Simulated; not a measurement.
The system is GdO.

```
Gd O
1.0
     2.80181    0.00000    0.00000
     0.00000    2.80181    0.00000
     0.00000    0.00000    2.80181
Gd O
1 1
Direct
  0.00000 0.00000 0.00000
  0.50000 0.50000 0.50000
```

The cell comes from a database or a generator and needn't be the stable form of this composition.

Base run:

```yaml
Program: an electronic-structure code
Functional: r2SCAN
Potentials_or_basis: built-in PAW
Cutoff: 500 eV
Density_cutoff: 2000 eV
k_mesh: 9 × 9 × 9
Occupations: fermi-dirac, width 0.05 eV
Spin: collinear spin, ferromagnetic start
Starting_moments: "[7.0, 0.0] μB"
Hubbard_terms: Gd f U = 4 eV
```

Its results: band gap on the k mesh none (metal or under the smearing width); pressure 52.7 GPa; net moment 7.60 μB per cell; site moments Gd +7.18; O -0.01 μB.

After a change of settings the same cell gave: band gap on the k mesh none (metal or under the smearing width); pressure 53.2 GPa; net moment 7.60 μB per cell; site moments Gd +7.18; O -0.01 μB. Which change was it?
A. hubbard terms from Gd f U = 4 eV to Gd f U = 3 eV
B. hubbard terms from Gd f U = 4 eV to Gd f U = 5 eV
C. hubbard terms from Gd f U = 4 eV to none; hubbard projectors from ortho-atomic (the default) to none
D. functional from r2SCAN to PBE; cutoff from 500 eV to 420 eV; density cutoff from 2000 eV to 1680 eV; hubbard terms from Gd f U = 4 eV to none; hubbard projectors from ortho-atomic (the default) to none

B.

Caveats: the magnetic or orbital state may not be the lowest; the pressure on the cell as given is tens of GPa; spin-orbit coupling is left out, which moves the levels of the heavy elements; a cell with one magnetic atom can't hold antiferromagnetic order, which such compounds often take; the PAW data sets come from PBE, with cores solved anew for the run's functional, which leaves a small shift of forces and pressure; the density of states is complete only up to the lowest level of the last band computed.

Not every run made on this cell is shown here.

Run times: 6 timed runs behind this (inputs of 2 atoms) needed 3 to 8.1 s of wall time each (median 7.9 s), on 2 threads of Arm Neoverse V2. Of these: PBE band structure, 3 s; r2SCAN band structure, 6.7 s. Launch command: `dft run input.yaml --threads 2 --pin off --max-ram 5632MiB --backend cpu --events-out ev --progress --plain --runs-dir out`. The times give a sense of scale, and aren't a controlled comparison. The hosts were shared, so the times are rough. The program was a development build.
